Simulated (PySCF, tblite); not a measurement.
**C₅H₈GeSi: geometry, infrared bands and NMR shifts**

What infrared bands and NMR shifts should C₅H₈GeSi (`CC#C[SiH2]C#[C][GeH3]`) show?

The runs use tblite 0.8.0 and PySCF 2.14.0, with density-fitted response routines of our own; the level of theory stands in each step. All values are computed, except where a source is named. Atoms are numbered from 0 throughout.

### Step 1. The molecule as given

15 atoms, charge 0, multiplicity 1; geometry from: force field or distance geometry start.

Bonds of the start (Å): C0–C1 1.45, C1–C2 1.22, C2–Si3 1.80, Si3–C4 1.81, C4–C5 1.21, C5–Ge6 1.90, C0–H7 1.10, C0–H8 1.11, C0–H9 1.12, Si3–H10 1.46, Si3–H11 1.48, Ge6–H12 1.55, Ge6–H13 1.55, Ge6–H14 1.55.

### Step 2. Geometry optimisation with GFN2-xTB

What the job is given:

```
{"job": {"kind": "relax", "xc": "GFN2-xTB", "basis": "xTB"}, "charge": 0, "multiplicity": 1}
C     -3.738500    -0.610100    -0.518400
C     -2.574600    -0.200700     0.242100
C     -1.590300     0.122400     0.888800
Si    -0.137800     0.631700     1.829300
C      1.347500     0.386000     0.830100
C      2.329000     0.229600     0.144900
Ge     3.882600    -0.014500    -0.917800
H     -3.417900    -1.083600    -1.459400
H     -4.344100    -1.329100     0.077000
H     -4.365500     0.286200    -0.744200
H     -0.257800     2.039400     2.210100
H     -0.041700    -0.203300     3.052900
H      4.357800    -1.484300    -0.778600
H      3.549900     0.292000    -2.397700
H      4.997000     0.946500    -0.423300
```

On the command line:

```
$ OMP_NUM_THREADS=1 python probes_run.py task.json out
```

One launch serves the whole session: the jobs run in the order shown.

Output:

```text
step      E/eV     max force
  0    -497.54677    2.705
  1    -497.53633    5.769
  2    -497.67427    0.465
  3    -497.68914    0.342
  4    -497.69566    1.042
  5    -497.70246    0.448
  6    -497.70467    0.116
  7    -497.70573    0.081
  8    -497.70651    0.116
  9    -497.70674    0.072
 10    -497.70704    0.052
 11    -497.70724    0.053
 12    -497.70738    0.032
 13    -497.70745    0.018
 14    -497.70750    0.021
 15    -497.70753    0.018
 16    -497.70755    0.013
 17    -497.70756    0.010
 18    -497.70757    0.013
 19    -497.70759    0.019
 20    -497.70761    0.016
 21    -497.70761    0.006
```

Step by step: (the energy doesn't fall at every step)

```
step  energy from step 0 (eV)  largest force (eV/Å)
   0                   0.0000                2.7054
   1                   0.0104                5.7692
   2                  -0.1275                0.4648
   3                  -0.1424                0.3421
   4                  -0.1489                1.0424
   5                  -0.1557                0.4479
   6                  -0.1579                0.1155
   7                  -0.1590                0.0805
   8                  -0.1597                0.1158
   9                  -0.1600                0.0717
  10                  -0.1603                0.0524
  11                  -0.1605                0.0530
  12                  -0.1606                0.0320
  13                  -0.1607                0.0177
  14                  -0.1607                0.0206
  15                  -0.1608                0.0183
  16                  -0.1608                0.0130
  17                  -0.1608                0.0105
  18                  -0.1608                0.0128
  19                  -0.1608                0.0193
  20                  -0.1608                0.0157
  21                  -0.1608                0.0064
```

Distances of close pairs at the start and the end, largest changes first:

| bond | before (Å) | after (Å) | change (Å) |
| --- | --- | --- | --- |
| Ge6–H14 | 1.552 | 1.493 | -0.059 |
| Ge6–H12 | 1.551 | 1.493 | -0.058 |
| Ge6–H13 | 1.547 | 1.492 | -0.055 |
| Si3–C4 | 1.807 | 1.856 | +0.049 |
| C2–Si3 | 1.804 | 1.844 | +0.040 |
| C0–H9 | 1.117 | 1.090 | -0.027 |
| C0–H8 | 1.113 | 1.090 | -0.023 |
| C1–C2 | 1.221 | 1.205 | -0.016 |

The next job starts from the end point, and lists it.

### Step 3. Vibrational analysis with GFN2-xTB

What the job is given:

```
{"job": {"kind": "ir", "xc": "GFN2-xTB", "basis": "xTB"}, "charge": 0, "multiplicity": 1}
C     -3.744019    -0.608510    -0.519064
C     -2.581659    -0.209598     0.242273
C     -1.613713     0.122970     0.878403
Si    -0.148554     0.637418     1.872979
C      1.356857     0.387734     0.816649
C      2.346145     0.229841     0.135988
Ge     3.892149    -0.018084    -0.922740
H     -3.435473    -1.079069    -1.452633
H     -4.339366    -1.318547     0.055366
H     -4.356938     0.263660    -0.747486
H     -0.252379     2.062493     2.213253
H     -0.032840    -0.212549     3.065142
H      4.360927    -1.429700    -0.798481
H      3.575436     0.276676    -2.350987
H      4.969013     0.903258    -0.453023
```

Output:

```text
mode    cm-1     km/mol
  1     -19.2      0.02
  2      17.3      0.00
  3      31.8      0.13
  4     105.8      1.03
  5     120.2      1.41
  6     140.8      3.46
  7     190.3     10.52
  8     246.4      0.01
  9     276.2      7.14
 10     310.7      0.19
 11     316.8      1.62
 12     356.2     10.36
 13     486.9    114.45
 14     539.3    102.50
 15     539.6    141.97
 16     558.9     25.28
 17     559.2     19.82
 18     702.7    562.83
 19     762.7    761.04
 20     772.4    192.81
 21     813.3     21.04
 22     844.9    110.29
 23     845.2    110.52
 24    1015.7      4.56
 25    1016.5      5.07
 26    1109.3      4.72
 27    1383.9      1.83
 28    1451.3      6.48
 29    1451.4      6.36
 30    2004.7    205.15
 31    2078.9    430.28
 32    2081.7    425.10
 33    2201.0    472.46
 34    2217.9    254.84
 35    2228.1     12.28
 36    2327.1    243.70
 37    2998.9     20.64
 38    3000.3     19.87
 39    3007.4     26.47
```

Which atoms move in the most intense modes:

```
cm⁻¹  km/mol                         atoms
 703   562.8            H10 40 %, H11 40 %
 763   761.0  H14 20 %, H12 20 %, H13 19 %
2005   205.2  H14 35 %, H12 33 %, H13 31 %
2079   430.3            H14 61 %, H12 30 %
2082   425.1            H13 60 %, H12 36 %
2201   472.5            H10 50 %, H11 46 %
2218   254.8            H11 49 %, H10 45 %
2327   243.7              C1 53 %, C2 46 %
```

### Step 4. Shielding tensors: PBE0/pcSseg-1

Same as in step 3 but for these lines:

```diff
@@ -1,2 +1,2 @@
-{"job": {"kind": "ir", "xc": "GFN2-xTB", "basis": "xTB"}, "charge": 0, "multiplicity": 1}
+{"job": {"kind": "nmr", "xc": "PBE0", "basis": "pcSseg-1"}, "charge": 0, "multiplicity": 1}
 C     -3.744019    -0.608510    -0.519064
```

Level: GIAO PBE0/pcSseg-1 NMR shielding, non-relativistic, gas phase.

Output:

```text
coarse grid: 59504 points
cycle   1  E = -2560.7452032646  dE = -3.824e-03  |g| = 9.706e-01  |ddm| = 4.102e+00
cycle   2  E = -2560.7135774452  dE =  3.163e-02  |g| = 9.944e-01  |ddm| = 1.449e+00
cycle   3  E = -2560.8375855595  dE = -1.240e-01  |g| = 1.753e-01  |ddm| = 8.407e-01
cycle   4  E = -2560.8413284886  dE = -3.743e-03  |g| = 1.242e-01  |ddm| = 2.016e-01
cycle   5  E = -2560.8451157482  dE = -3.787e-03  |g| = 1.362e-02  |ddm| = 9.009e-02
cycle   6  E = -2560.8451545141  dE = -3.877e-05  |g| = 6.315e-03  |ddm| = 1.645e-02
cycle   7  E = -2560.8451628454  dE = -8.331e-06  |g| = 2.817e-03  |ddm| = 5.783e-03
final grid: 123984 points
cycle   8  E = -2560.8451373355  dE =  6.347e-06  |g| = 5.770e-03  |ddm| = 7.310e-03
cycle   9  E = -2560.8451055609  dE =  3.177e-05  |g| = 1.264e-02  |ddm| = 1.252e-02
cycle  10  E = -2560.8451455902  dE = -4.003e-05  |g| = 6.402e-04  |ddm| = 8.500e-03
cycle  11  E = -2560.8451456879  dE = -9.778e-08  |g| = 1.987e-04  |ddm| = 6.498e-04
cycle  12  E = -2560.8451456984  dE = -1.042e-08  |g| = 1.345e-05  |ddm| = 1.478e-04
cycle  13  E = -2560.8451456984  dE = -4.457e-11  |g| = 2.603e-06  |ddm| = 1.613e-05
converged SCF energy = -2560.8451456984

GIAO shielding tensors (ppm)
atom      isotropic    diamagn.    paramagn.     s11        s22        s33       span
  0 C      180.760     251.833     -71.073    172.343    172.368    197.570     25.227
  1 C       72.886     275.464    -202.578    -24.162    -22.024    264.843    289.005
  2 C      107.717     258.414    -150.697     23.675     29.428    270.048    246.373
  3 Si     444.556     883.075    -438.518    439.886    441.788    451.995     12.108
  4 C       70.923     263.539    -192.616    -30.322    -25.411    268.501    298.823
  5 C       75.897     275.516    -199.620    -20.131    -17.134    264.955    285.085
  6 Ge    1617.481    2754.409   -1136.928   1587.203   1588.178   1677.061     89.858
  7 H       29.586      32.150      -2.564     24.519     28.229     36.010     11.491
  8 H       29.628      25.918       3.709     24.651     27.805     36.426     11.775
  9 H       29.625      26.984       2.641     24.668     27.826     36.379     11.711
 10 H       27.002      28.897      -1.895     23.409     25.712     31.883      8.474
 11 H       27.003      28.800      -1.797     23.415     25.711     31.883      8.468
 12 H       27.794      28.231      -0.437     20.893     23.036     39.454     18.561
 13 H       27.785      28.954      -1.169     20.846     23.162     39.347     18.501
 14 H       27.807      27.382       0.425     20.891     22.952     39.577     18.685
```

Wall time 53 s (1 thread of Arm Neoverse N1, shared host); peak memory 0.78 GiB.

Shifts follow as δ = σ(reference) − σ, with reference shieldings (ppm) from runs at the same level and on the same kind of geometry: ¹H TMS 31.72, ¹³C TMS 186.9, ²⁹Si TMS 349.2, ⁷³Ge GeMe4 1331. The references are single molecules in the gas phase. Atoms listed in one row are averaged.

| atoms | environment | σ (ppm) | δ (ppm) |
| --- | --- | --- | --- |
| C4 | alkyne carbon | 70.9 | 116.0 |
| C1 | alkyne carbon | 72.9 | 114.0 |
| C5 | alkyne carbon | 75.9 | 111.0 |
| C2 | alkyne carbon | 107.7 | 79.2 |
| C0 | propargylic methyl carbon | 180.8 | 6.2 |
| H10, H11 | hydrogen on a silicon bonded to 2 C | 27.00 | 4.71 |
| H12, H13, H14 | hydrogen on a germanium bonded to C | 27.80 | 3.92 |
| H7, H8, H9 | hydrogen on a propargylic methyl carbon | 29.61 | 2.10 |
| Si3 | silicon bonded to 2 C, 2 H | 444.6 | -95.4 |
| Ge6 | germanium bonded to C, 3 H | 1617 | -287 |

Charges from the same density, by scheme (e):

| atoms | Mulliken | IAO | Hirshfeld | ESP fit |
| --- | --- | --- | --- | --- |
| C0 | -0.16 | -0.44 | -0.09 | -0.51 |
| C1 | -0.09 | 0.01 | -0.02 | 0.24 |
| C2 | -0.44 | -0.38 | -0.19 | -0.47 |
| Si3 | 0.70 | 0.81 | 0.37 | 0.56 |
| C4 | -0.40 | -0.31 | -0.15 | -0.23 |
| C5 | -0.24 | -0.28 | -0.15 | -0.16 |
| Ge6 | 0.37 | 0.53 | 0.34 | 0.33 |

Mayer bond orders: C0–C1 1.17, C1–C2 2.52, C2–Si3 1.02, Si3–C4 0.94, C4–C5 2.68, C5–Ge6 0.81.

### Step 5. Outcome

| quantity | value |
| --- | --- |
| strongest single infrared mode (GFN2-xTB) | 763 cm⁻¹, 761 km/mol |
| zero-point energy (GFN2-xTB) | 58.8 kcal/mol |
| ¹³C shifts against TMS (PBE0/pcSseg-1) | 116.0, 114.0, 111.0, 79.2, 6.2 ppm |
| ¹H shifts against TMS (PBE0/pcSseg-1, means over atoms taken as alike) | 4.71, 3.92, 2.10 ppm |
| ²⁹Si shifts against TMS (PBE0/pcSseg-1) | -95.4 ppm |
| ⁷³Ge shifts against GeMe4 (PBE0/pcSseg-1) | -287 ppm |

What this shows: Over 21 steps the energy fell by 0.161 eV; of the close pairs, Ge6–H14 changed most, 1.552 to 1.493 Å. The lowest mode is slightly imaginary (19i cm⁻¹), a soft motion within the noise of the Hessian, so the minimum is not strictly shown. The strongest single mode, at 763 cm⁻¹, has its largest shares on H14, H12 and H13 (the list is cut at 3 atoms). Unscaled tight-binding wavenumbers are off by several per cent, some by more. Its intensities can rank the bands wrongly. Spin-orbit coupling is left out, which matters for shieldings and couplings at and beside the heavy atoms.
